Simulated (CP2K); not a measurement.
**Two attempts at BSiPNH7 (SMILES BP[SiH2]N)**

Wanted: a single-point energy of BSiPNH7, PM3.

The calculation is run with CP2K 2026.2.

2 further runs of the same task are left out: 2 set aside as unsound or not needed.

## Step 1: The molecule

BSiPNH7 has 11 atoms, charge 0, and is taken as a singlet. SMILES: `BP[SiH2]N`. The coordinates come from a GFN2-xTB relaxation. This is one conformer, not always the lowest.

Bond lengths: B1–P2 1.822 Å, P2–Si3 2.233 Å, Si3–N4 1.714 Å, B1–H5 1.170 Å, B1–H6 1.171 Å, P2–H7 1.379 Å, Si3–H8 1.476 Å, Si3–H9 1.464 Å, N4–H10 1.005 Å, N4–H11 1.007 Å. Some angles: B1–P2–Si3 106.0°, P2–Si3–N4 103.3°, B1–P2–H7 103.5°, Si3–P2–H7 101.6°, P2–B1–H5 121.0°, P2–B1–H6 118.2°, P2–Si3–H8 112.2°, P2–Si3–H9 108.5°, N4–Si3–H8 114.3°, N4–Si3–H9 108.9°.

## Step 2: First attempt

calc.inp

```
&FORCE_EVAL
  METHOD QUICKSTEP
  &DFT
    CHARGE 0
    MULTIPLICITY 1
    ! Quickstep
    &QS
      METHOD PM3
      EPS_DEFAULT 1.0E-10
      &SE
        &COULOMB
          CUTOFF [angstrom] 50
          RC_RANGE [angstrom] 0
        &END COULOMB
        &EXCHANGE
          CUTOFF [angstrom] 50
          RC_RANGE [angstrom] 0
        &END EXCHANGE
      &END SE
    &END QS
    &POISSON
      PERIODIC NONE
      POISSON_SOLVER ANALYTIC
    &END POISSON
    &SCF
      SCF_GUESS ATOMIC
      EPS_SCF 1.0E-06
      MAX_SCF 29
      &OT ON
        MINIMIZER CG
        PRECONDITIONER FULL_ALL
      &END OT
      &OUTER_SCF
        EPS_SCF 1.0E-06
        MAX_SCF 2
      &END OUTER_SCF
    &END SCF
    ! extra output
    &PRINT
      &MOMENTS
        PERIODIC F
        REFERENCE COM
        MAX_MOMENT 1
      &END MOMENTS
      &MO_CUBES
        NLUMO 5
        NHOMO -1
        WRITE_CUBE F
      &END MO_CUBES
      &HIRSHFELD OFF
      &END HIRSHFELD
    &END PRINT
  &END DFT
  ! structure
  &SUBSYS
    ! vacuum box
    &CELL
      ABC [angstrom] 16 22.1 14.8
      PERIODIC NONE
    &END CELL
    &COORD
      B     -0.749654     4.371296     0.940630
      P      1.317026     1.624427     1.157911
      Si    -0.914514    -1.628056    -0.334746
      N      1.198937    -4.081355    -0.251163
      H     -0.034469     6.265992     0.058241
      H     -2.731996     4.264356     1.917316
      H      3.038264     2.005169    -0.762391
      H     -1.971986    -1.109383    -2.862878
      H     -2.973862    -2.162338     1.431978
      H      0.750958    -5.789044    -0.952894
      H      3.071296    -3.761084    -0.342003
    &END COORD
    &TOPOLOGY
      &CENTER_COORDINATES
      &END CENTER_COORDINATES
    &END TOPOLOGY
  &END SUBSYS
&END FORCE_EVAL

&GLOBAL
  PROJECT calc
  RUN_TYPE ENERGY
  PRINT_LEVEL MEDIUM
&END GLOBAL
```

Run with:

```sh
$ OMP_NUM_THREADS=1 cp2k.psmp -i calc.inp -o calc.out
```

Standard output:

```text
CP2K| version string:                                       CP2K version 2026.2
[...]
 GLOBAL| Method name                                                        CP2K
[...]
 GLOBAL| Run type                                                         ENERGY
[...]
                             - Atoms:                                         11
[...]
                             - Spherical basis functions:                     23
[...]
 Number of electrons:                                                         24
[...]
     1 OT CG       0.15E+00    0.0     0.22018567       -15.5966837268 -1.56E+01
[...]
    25 OT CG       0.37E+00    0.0     0.00000059       -17.6536348815 -5.87E-11
  *** SCF run converged in    25 steps ***
  Core-core repulsion energy [eV]:                            712.70319666764453
  Core Hamiltonian energy [eV]:                              -702.37313880404781
  Two-electron integral energy [eV]:                         -981.41978617315613
  Electronic energy [eV]:                                   -1193.08303189062599
  Total energy [eV]:                                         -480.37983522298134
  Atomic reference energy [eV]:                               521.56165001422085
  Heat of formation [kcal/mol]:                               949.67528504037921
[...]
 SE_DIPOLE| Moment [Debye]          3.93223001     -12.61917443      -0.27836948
 SE_DIPOLE| Derivative [a.u.]       0.00000000       0.00000000       0.00000000
 *** WARNING in qs_scf_post_se.F:140 :: Printing of MO cube files not ***
 *** implemented for Semi-Empirical method.                           ***
 ENERGY| Total FORCE_EVAL ( QS ) energy [hartree]            -17.653634881462999
[...]
```

Wall time 1.1 s (1 thread of Arm Neoverse N1, shared host); peak memory 0.14 GiB.

## Step 3: What went wrong

The run finished; that doesn't make the result usable.

What is wrong: numbers in bohr are read as ångström, which stretches the molecule by 1.89. As the program read them, the closest atoms are 1.90 Å apart, against 1.00 Å in the sound input.

## Step 4: The mended input

molecule.pdb

```
HETATM    1 B    MOL A   1      -0.397   2.313   0.498  1.00  0.00           B
HETATM    2 P    MOL A   1       0.697   0.860   0.613  1.00  0.00           P
HETATM    3 Si   MOL A   1      -0.484  -0.862  -0.177  1.00  0.00          SI
HETATM    4 N    MOL A   1       0.634  -2.160  -0.133  1.00  0.00           N
HETATM    5 H    MOL A   1      -0.018   3.316   0.031  1.00  0.00           H
HETATM    6 H    MOL A   1      -1.446   2.257   1.015  1.00  0.00           H
HETATM    7 H    MOL A   1       1.608   1.061  -0.403  1.00  0.00           H
HETATM    8 H    MOL A   1      -1.044  -0.587  -1.515  1.00  0.00           H
HETATM    9 H    MOL A   1      -1.574  -1.144   0.758  1.00  0.00           H
HETATM   10 H    MOL A   1       0.397  -3.063  -0.504  1.00  0.00           H
HETATM   11 H    MOL A   1       1.625  -1.990  -0.181  1.00  0.00           H
END
```

mol.inp

```
&GLOBAL
    PROJECT mol
    RUN_TYPE ENERGY
    PRINT_LEVEL MEDIUM
&END GLOBAL
&FORCE_EVAL
    METHOD QS
    &DFT
        CHARGE 0
        MULTIPLICITY 1
        &QS
            METHOD PM3
            EPS_DEFAULT 1.0E-14
            &SE
                &COULOMB
                    CUTOFF [angstrom] 50
                    RC_RANGE [angstrom] 0
                &END COULOMB
                &EXCHANGE
                    CUTOFF [angstrom] 50
                    RC_RANGE [angstrom] 0
                &END EXCHANGE
            &END SE
        &END QS
        &POISSON
            PERIODIC NONE
            POISSON_SOLVER ANALYTIC
        &END POISSON
        &SCF
            SCF_GUESS ATOMIC
            EPS_SCF 1.0E-06
            MAX_SCF 25
            &OT ON
                MINIMIZER CG
                PRECONDITIONER NONE
            &END OT
            &OUTER_SCF
                EPS_SCF 1.0E-06
                MAX_SCF 3
            &END OUTER_SCF
        &END SCF
        &PRINT
            &MOMENTS
                PERIODIC F
                REFERENCE COM
                MAX_MOMENT 1
            &END MOMENTS
            &MO_CUBES
                NLUMO 5
                NHOMO -1
                WRITE_CUBE F
            &END MO_CUBES
            &HIRSHFELD OFF
            &END HIRSHFELD
        &END PRINT
    &END DFT
    &SUBSYS
        &CELL
            ABC [angstrom] 13.2 16.4 12.5
            PERIODIC NONE
        &END CELL
        &TOPOLOGY
            COORD_FILE_NAME molecule.pdb
            COORD_FILE_FORMAT PDB
            CONN_FILE_FORMAT OFF
            &CENTER_COORDINATES
            &END CENTER_COORDINATES
        &END TOPOLOGY
    &END SUBSYS
&END FORCE_EVAL
```

Run with:

```sh
$ OMP_NUM_THREADS=1 cp2k.psmp -i mol.inp -o mol.out
```

Standard output:

```text
CP2K| version string:                                       CP2K version 2026.2
[...]
 GLOBAL| Method name                                                        CP2K
[...]
 GLOBAL| Run type                                                         ENERGY
[...]
                             - Atoms:                                         11
[...]
                             - Spherical basis functions:                     23
[...]
 Number of electrons:                                                         24
[...]
     1 OT CG       0.15E+00    0.0     0.13152627       -15.0211299402 -1.50E+01
[...]
    13 OT CG       0.58E+00    0.0     0.00000095       -19.1567523995 -2.67E-10
  *** SCF run converged in    13 steps ***
  Core-core repulsion energy [eV]:                           1181.04897677475537
  Core Hamiltonian energy [eV]:                              -755.72797674825676
  Two-electron integral energy [eV]:                        -1893.20548602742497
  Electronic energy [eV]:                                   -1702.33071976196925
  Total energy [eV]:                                         -521.28174298721399
  Atomic reference energy [eV]:                               521.56165001422085
  Heat of formation [kcal/mol]:                                 6.45480989618979
[...]
 SE_DIPOLE| Moment [Debye]          0.59995707       0.40061371       2.36485452
 SE_DIPOLE| Derivative [a.u.]       0.00000000       0.00000000       0.00000000
 *** WARNING in qs_scf_post_se.F:140 :: Printing of MO cube files not ***
 *** implemented for Semi-Empirical method.                           ***
 ENERGY| Total FORCE_EVAL ( QS ) energy [hartree]            -19.156752399478449
[...]
```

Run time: 0.82 s. Hardware: 1 thread of Arm Neoverse N1, shared host; peak memory 0.14 GiB.

## Step 5: Outcome

Level: PM3.

```
         quantity         value
     total energy  -19.15675 Eh
    dipole moment        2.47 D
heat of formation  6.5 kcal/mol
```

**Reading.** The first attempt's energy was +40.902 eV off this one.
